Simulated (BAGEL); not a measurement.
# A workflow on C3H2F4 (SMILES F/C=C/C(F)(F)F)

Wanted: a series of 15 runs (B3LYP/6-31G*, RI-MP2/6-31G*) of C3H2F4. 

The results are computed with BAGEL 1.2.2.

2 further runs of the same task are left out: 2 set aside as unsound or not needed.

### Step 1. Starting point

The species is C3H2F4 (9 atoms), meant as a singlet with charge 0. As SMILES, `F/C=C/C(F)(F)F`. One bond was lengthened or shortened from a relaxed shape.

Bond lengths: F1–C2 1.325 Å, C2–C3 1.319 Å, C3–C4 1.262 Å, C4–F5 1.341 Å, C4–F6 1.341 Å, C4–F7 1.339 Å, C2–H8 1.083 Å, C3–H9 1.082 Å. Some angles: F1–C2–C3 121.5°, C2–C3–C4 121.6°, C3–C4–F5 111.3°, C3–C4–F6 111.3°, C3–C4–F7 112.7°, F5–C4–F6 106.6°, F5–C4–F7 107.3°, F6–C4–F7 107.3°, F1–C2–H8 113.1°, C3–C2–H8 125.3°.

### Step 2. A single-point energy at B3LYP/6-31G(d) (density fitting with svp-jkfit, spherical functions) (run 1)

dft.json

```json
{ "bagel" : [

{
  "title" : "molecule",
  "basis" : "6-31gs.json",
  "df_basis" : "svp-jkfit",
  "geometry" : [
    { "atom" : "F", "xyz" : [     1.10311440,    -3.60384567,     2.37381160 ] },
    { "atom" : "C", "xyz" : [     1.03173944,    -1.89919932,     0.53998357 ] },
    { "atom" : "C", "xyz" : [    -0.47603524,     0.08125255,     0.65884734 ] },
    { "atom" : "C", "xyz" : [    -0.54613085,     1.70627151,    -1.08627127 ] },
    { "atom" : "F", "xyz" : [    -2.87104200,     1.89023635,    -2.07733813 ] },
    { "atom" : "F", "xyz" : [     0.05824136,     4.01005553,    -0.22111685 ] },
    { "atom" : "F", "xyz" : [     1.04123909,     1.17323646,    -2.98255474 ] },
    { "atom" : "H", "xyz" : [     2.31263360,    -2.32123186,    -1.00023771 ] },
    { "atom" : "H", "xyz" : [    -1.71565778,     0.39721476,     2.25489113 ] }
  ]
},

{ "title" : "ks", "xc_func" : "b3lyp" },

{ "title" : "print", "file" : "orbitals.molden", "orbitals" : true }

]}
```

The basis set 6-31G* is read from a file made from the Basis Set Exchange's data (not shown).

Command:

```sh
$ BAGEL_NUM_THREADS=1 BAGEL dft.json > dft.out
```

Log:

```text
* using 1 threads per process

  ===============================================================
  ===============================================================

  *** Geometry ***

  { "atom" : "F", "xyz" : [      1.103114,     -3.603846,      2.373812 ] },
  { "atom" : "C", "xyz" : [      1.031739,     -1.899199,      0.539984 ] },
  { "atom" : "C", "xyz" : [     -0.476035,      0.081253,      0.658847 ] },
[... 5 lines of this table left out ...]
  { "atom" : "H", "xyz" : [     -1.715658,      0.397215,      2.254891 ] },

  Number of auxiliary basis functions:      569

  Since a DF basis is specified, we compute 2- and 3-index integrals:
    o Being stored without compression. Storage requirement is 0.047 GB

  Number of basis functions:      102
  Number of electrons      :       56

    * METHOD: MOLECULE                             0.39

  *** Kohn-Sham DFT ***

    * Removing 18644 points whose weight is below 1.00e-10
    * Grid points: 115510

  === Nuclear Repulsion ===
   330.4249792870

       - DIIS with orbital gradients will be used.

  === KS iteration (b3lyp / 6-31gs.json) ===
      0       -458.06064765          0.15367815           0.62
      1       -267.28796985          0.19572766           0.60
      2       -343.46802230          0.16247718           0.60
[... 22 lines of this table left out ...]
     25       -514.80195756          0.00000001           0.60
    * SCF iteration converged.

    * Permanent dipole moment:
           (   -0.163904,     0.450193,    -0.255408) a.u.

    * METHOD: KS                                  16.29

    * METHOD: PRINT                                0.01

  ===============================================================
```

Wall time 17 s (1 thread of Arm Neoverse V2, shared host); peak memory 0.57 GiB.

### Step 3. Bond 4-3 at 1.485 A: a single-point energy at RI-MP2/6-31G(d) (density fitting with svp-jkfit, spherical functions) (run 2)

input.json

```json
{ "bagel": [

{
  "title": "molecule",
  "basis": "6-31gs.json",
  "df_basis": "svp-jkfit",
  "geometry": [
    { "atom": "F", "xyz": [     1.11548643,    -3.89064562,     2.68180672 ] },
    { "atom": "C", "xyz": [     1.04411148,    -2.18599928,     0.84797869 ] },
    { "atom": "C", "xyz": [    -0.46366320,    -0.20554740,     0.96684247 ] },
    { "atom": "C", "xyz": [    -0.54613085,     1.70627151,    -1.08627127 ] },
    { "atom": "F", "xyz": [    -2.87104200,     1.89023635,    -2.07733813 ] },
    { "atom": "F", "xyz": [     0.05824136,     4.01005553,    -0.22111685 ] },
    { "atom": "F", "xyz": [     1.04123909,     1.17323646,    -2.98255474 ] },
    { "atom": "H", "xyz": [     2.32500564,    -2.60803181,    -0.69224258 ] },
    { "atom": "H", "xyz": [    -1.70328575,     0.11041481,     2.56288625 ] }
  ]
},

{ "title": "hf", "charge": 0 },

{ "title": "mp2", "charge": 0, "ncore": 7 }

]}
```

The basis set 6-31G* is read from a file made from the Basis Set Exchange's data (not shown).

Command:

```sh
$ BAGEL_NUM_THREADS=1 BAGEL input.json > input.out
```

Log:

```text
* using 1 threads per process

  ===============================================================
  ===============================================================

  *** Geometry ***

  { "atom" : "F", "xyz" : [      1.115486,     -3.890646,      2.681807 ] },
  { "atom" : "C", "xyz" : [      1.044111,     -2.185999,      0.847979 ] },
  { "atom" : "C", "xyz" : [     -0.463663,     -0.205547,      0.966842 ] },
[... 5 lines of this table left out ...]
  { "atom" : "H", "xyz" : [     -1.703286,      0.110415,      2.562886 ] },

[... 23 lines left out ...]
    * SCF iteration converged.
[... 1 line left out ...]
    * Permanent dipole moment:
[... 2 lines left out ...]
    * METHOD: HF                                   2.62

  *** RHF ***

  === Nuclear Repulsion ===
   319.6506806946

      * DIIS with orbital gradients will be used.

  === RHF iteration (6-31gs.json) ===
      0       -512.49841268          0.00000000           0.15
    * SCF iteration converged.

    * Permanent dipole moment:
           (   -0.174251,     0.407574,    -0.190394) a.u.

  === DF-MP2 calculation ===

    * freezing 7 orbitals
    * 3-index integral transformation done
    * assembly done

      MP2 correlation energy:   -1.0433899162      0.16

      MP2 total energy:       -513.5418025937

    * METHOD: MP2                                  0.50

  ===============================================================
```

Run time: 3.9 s. Hardware: 1 thread of Arm Neoverse V2, shared host; peak memory 0.17 GiB.

Runs 3 to 9 aren't shown in full; the table further down has their settings and results.

### Step 4. Bond 4-3 at 2.822 A: a single-point energy at RI-MP2/6-31G(d) (density fitting with svp-jkfit, spherical functions) (run 10)

job.json

```json
{ "bagel" : [

{
  "title" : "molecule",
  "basis" : "6-31gs.json",
  "df_basis" : "svp-jkfit",
  "geometry" : [
    { "atom" : "F", "xyz" : [  1.18970921, -5.61130740,  4.52963573 ] },
    { "atom" : "C", "xyz" : [  1.11833425, -3.90666105,  2.69580770 ] },
    { "atom" : "C", "xyz" : [ -0.38944043, -1.92620918,  2.81467147 ] },
    { "atom" : "C", "xyz" : [ -0.54613085,  1.70627151, -1.08627127 ] },
    { "atom" : "F", "xyz" : [ -2.87104200,  1.89023635, -2.07733813 ] },
    { "atom" : "F", "xyz" : [  0.05824136,  4.01005553, -0.22111685 ] },
    { "atom" : "F", "xyz" : [  1.04123909,  1.17323646, -2.98255474 ] },
    { "atom" : "H", "xyz" : [  2.39922841, -4.32869359,  1.15558642 ] },
    { "atom" : "H", "xyz" : [ -1.62906297, -1.61024697,  4.41071526 ] }
  ]
},
{ "title" : "hf" },
{ "title" : "mp2", "ncore" : 7 }

]}
```

The basis set 6-31G* is read from a file made from the Basis Set Exchange's data (not shown).

Command:

```sh
$ BAGEL_NUM_THREADS=1 BAGEL job.json > job.out
```

Log:

```text
* using 1 threads per process

  ===============================================================
  ===============================================================

  *** Geometry ***

  { "atom" : "F", "xyz" : [      1.189709,     -5.611307,      4.529636 ] },
  { "atom" : "C", "xyz" : [      1.118334,     -3.906661,      2.695808 ] },
  { "atom" : "C", "xyz" : [     -0.389440,     -1.926209,      2.814671 ] },
[... 5 lines of this table left out ...]
  { "atom" : "H", "xyz" : [     -1.629063,     -1.610247,      4.410715 ] },

[... 23 lines left out ...]
    * SCF iteration converged.
[... 1 line left out ...]
    * Permanent dipole moment:
[... 2 lines left out ...]
    * METHOD: HF                                   2.35

  *** RHF ***

  === Nuclear Repulsion ===
   278.4854795795

      * DIIS with orbital gradients will be used.

  === RHF iteration (6-31gs.json) ===
      0       -512.26429684          0.00000000           0.14
    * SCF iteration converged.

    * Permanent dipole moment:
           (   -0.137015,     0.428772,    -0.273361) a.u.

  === DF-MP2 calculation ===

    * freezing 7 orbitals
    * 3-index integral transformation done
    * assembly done

      MP2 correlation energy:   -1.0878556336      0.15

      MP2 total energy:       -513.3521524785

    * METHOD: MP2                                  0.44

  ===============================================================
```

It took 3.3 s on 1 thread of Arm Neoverse V2, shared host; peak memory 0.17 GiB.

Runs 11 to 14 aren't shown in full; the table further down has their settings and results.

### Step 5. Bond 4-3 at 4.159 A: the energy at B3LYP/6-31G(d) (density fitting with svp-jkfit, spherical functions) (run 15)

dft.json

```json
{ "bagel": [

{
  "title": "molecule",
  "basis": "6-31gs.json",
  "df_basis": "svp-jkfit",
  "angstrom": "false",
  "geometry": [
    { "atom": "F", "xyz": [     1.26393009,    -7.33196918,     6.37746473 ] },
    { "atom": "C", "xyz": [     1.19255513,    -5.62732283,     4.54363671 ] },
    { "atom": "C", "xyz": [    -0.31521955,    -3.64687095,     4.66250048 ] },
    { "atom": "C", "xyz": [    -0.54613085,     1.70627151,    -1.08627127 ] },
    { "atom": "F", "xyz": [    -2.87104200,     1.89023635,    -2.07733813 ] },
    { "atom": "F", "xyz": [     0.05824136,     4.01005553,    -0.22111685 ] },
    { "atom": "F", "xyz": [     1.04123909,     1.17323646,    -2.98255474 ] },
    { "atom": "H", "xyz": [     2.47344930,    -6.04935537,     3.00341543 ] },
    { "atom": "H", "xyz": [    -1.55484209,    -3.33090875,     6.25854427 ] }
  ]
},

{
  "title": "ks",
  "xc_func": "b3lyp"
},

{
  "title": "print",
  "file": "orbitals.molden",
  "orbitals": "true"
}

]}
```

The basis set 6-31G* is read from a file made from the Basis Set Exchange's data (not shown).

Command:

```sh
$ BAGEL_NUM_THREADS=1 BAGEL dft.json > dft.out
```

Log:

```text
* using 1 threads per process

  ===============================================================
  ===============================================================

  *** Geometry ***

  { "atom" : "F", "xyz" : [      1.263930,     -7.331969,      6.377465 ] },
  { "atom" : "C", "xyz" : [      1.192555,     -5.627323,      4.543637 ] },
  { "atom" : "C", "xyz" : [     -0.315220,     -3.646871,      4.662500 ] },
[... 5 lines of this table left out ...]
  { "atom" : "H", "xyz" : [     -1.554842,     -3.330909,      6.258544 ] },

  Number of auxiliary basis functions:      569

  Since a DF basis is specified, we compute 2- and 3-index integrals:
    o Being stored without compression. Storage requirement is 0.047 GB

  Number of basis functions:      102
  Number of electrons      :       56

    * METHOD: MOLECULE                             0.33

  *** Kohn-Sham DFT ***

    * Removing 14406 points whose weight is below 1.00e-10
    * Grid points: 119748

  === Nuclear Repulsion ===
   256.5841918300

       - DIIS with orbital gradients will be used.

  === KS iteration (b3lyp / 6-31gs.json) ===
      0       -444.34283704          0.12398209           0.59
      1       -248.07219713          0.20289332           0.57
      2       -253.84382727          0.15142612           0.57
[... 51 lines of this table left out ...]
     54       -514.59876188          0.00000001           0.56
    * SCF iteration converged.

    * Permanent dipole moment:
           (   -0.066326,     0.047968,     0.049926) a.u.

    * METHOD: KS                                  32.00

    * METHOD: PRINT                                0.01

  ===============================================================
```

Run time: 33 s. Hardware: 1 thread of Arm Neoverse V2, shared host; peak memory 0.58 GiB.

### Step 6. The series

```tsv
run	level	frozen core orbitals	partner	energy (Eh)	dipole moment (D)	HOMO energy (eV)	LUMO energy (eV)	wall time
1	B3LYP/6-31G* (density fitting with svp-jkfit, spherical functions)	–	bond 4-3 at 1.262 A	-514.801958	1.38	-7.96	-0.63	17 s
2	RI-MP2/6-31G* (density fitting with svp-jkfit, spherical functions)	7	bond 4-3 at 1.485 A	-513.541803	–	–	–	3.9 s
3	B3LYP/6-31G* (density fitting with svp-jkfit, spherical functions)	–	bond 4-3 at 1.485 A	-514.849920	1.11	-7.88	-0.33	16 s
4	RI-MP2/6-31G* (density fitting with svp-jkfit, spherical functions)	7	bond 4-3 at 1.708 A	-513.520463	–	–	–	3.3 s
5	B3LYP/6-31G* (density fitting with svp-jkfit, spherical functions)	–	bond 4-3 at 1.708 A	-514.831379	0.89	-7.77	-0.12	16 s
6	RI-MP2/6-31G* (density fitting with svp-jkfit, spherical functions)	7	bond 4-3 at 2.005 A	-513.466448	–	–	–	3.3 s
7	B3LYP/6-31G* (density fitting with svp-jkfit, spherical functions)	–	bond 4-3 at 2.005 A	-514.781914	0.63	-7.64	-0.46	14 s
8	RI-MP2/6-31G* (density fitting with svp-jkfit, spherical functions)	7	bond 4-3 at 2.376 A	-513.404101	–	–	–	3.6 s
9	B3LYP/6-31G* (density fitting with svp-jkfit, spherical functions)	–	bond 4-3 at 2.376 A	-514.723288	0.40	-7.52	-2.63	13 s
10	RI-MP2/6-31G* (density fitting with svp-jkfit, spherical functions)	7	bond 4-3 at 2.822 A	-513.352152	–	–	–	3.3 s
11	B3LYP/6-31G* (density fitting with svp-jkfit, spherical functions)	–	bond 4-3 at 2.822 A	-514.671149	0.29	-7.46	-3.99	15 s
12	RI-MP2/6-31G* (density fitting with svp-jkfit, spherical functions)	7	bond 4-3 at 3.416 A	-513.319700	–	–	–	3.6 s
13	B3LYP/6-31G* (density fitting with svp-jkfit, spherical functions)	–	bond 4-3 at 3.416 A	-514.627400	0.26	-6.81	-4.83	26 s
14	RI-MP2/6-31G* (density fitting with svp-jkfit, spherical functions)	7	bond 4-3 at 4.159 A	-513.327093	–	–	–	3.9 s
15	B3LYP/6-31G* (density fitting with svp-jkfit, spherical functions)	–	bond 4-3 at 4.159 A	-514.598762	0.24	-6.35	-5.26	33 s
```

### Step 7. Outcome

```
                                  quantity          value
 bond 4-3 at 4.159 A, run 15: total energy  -514.59876 Eh
bond 4-3 at 4.159 A, run 15: dipole moment         0.24 D
  bond 4-3 at 4.159 A, run 15: HOMO energy       -6.35 eV
  bond 4-3 at 4.159 A, run 15: LUMO energy       -5.26 eV
bond 4-3 at 4.159 A, run 15: HOMO–LUMO gap        1.09 eV
```

In runs 10, 11, 12, 13, 14, 15 a closed-shell determinant meets a far-stretched bond, which it describes badly. All runs together took 2.9 min, the longest 33 s.
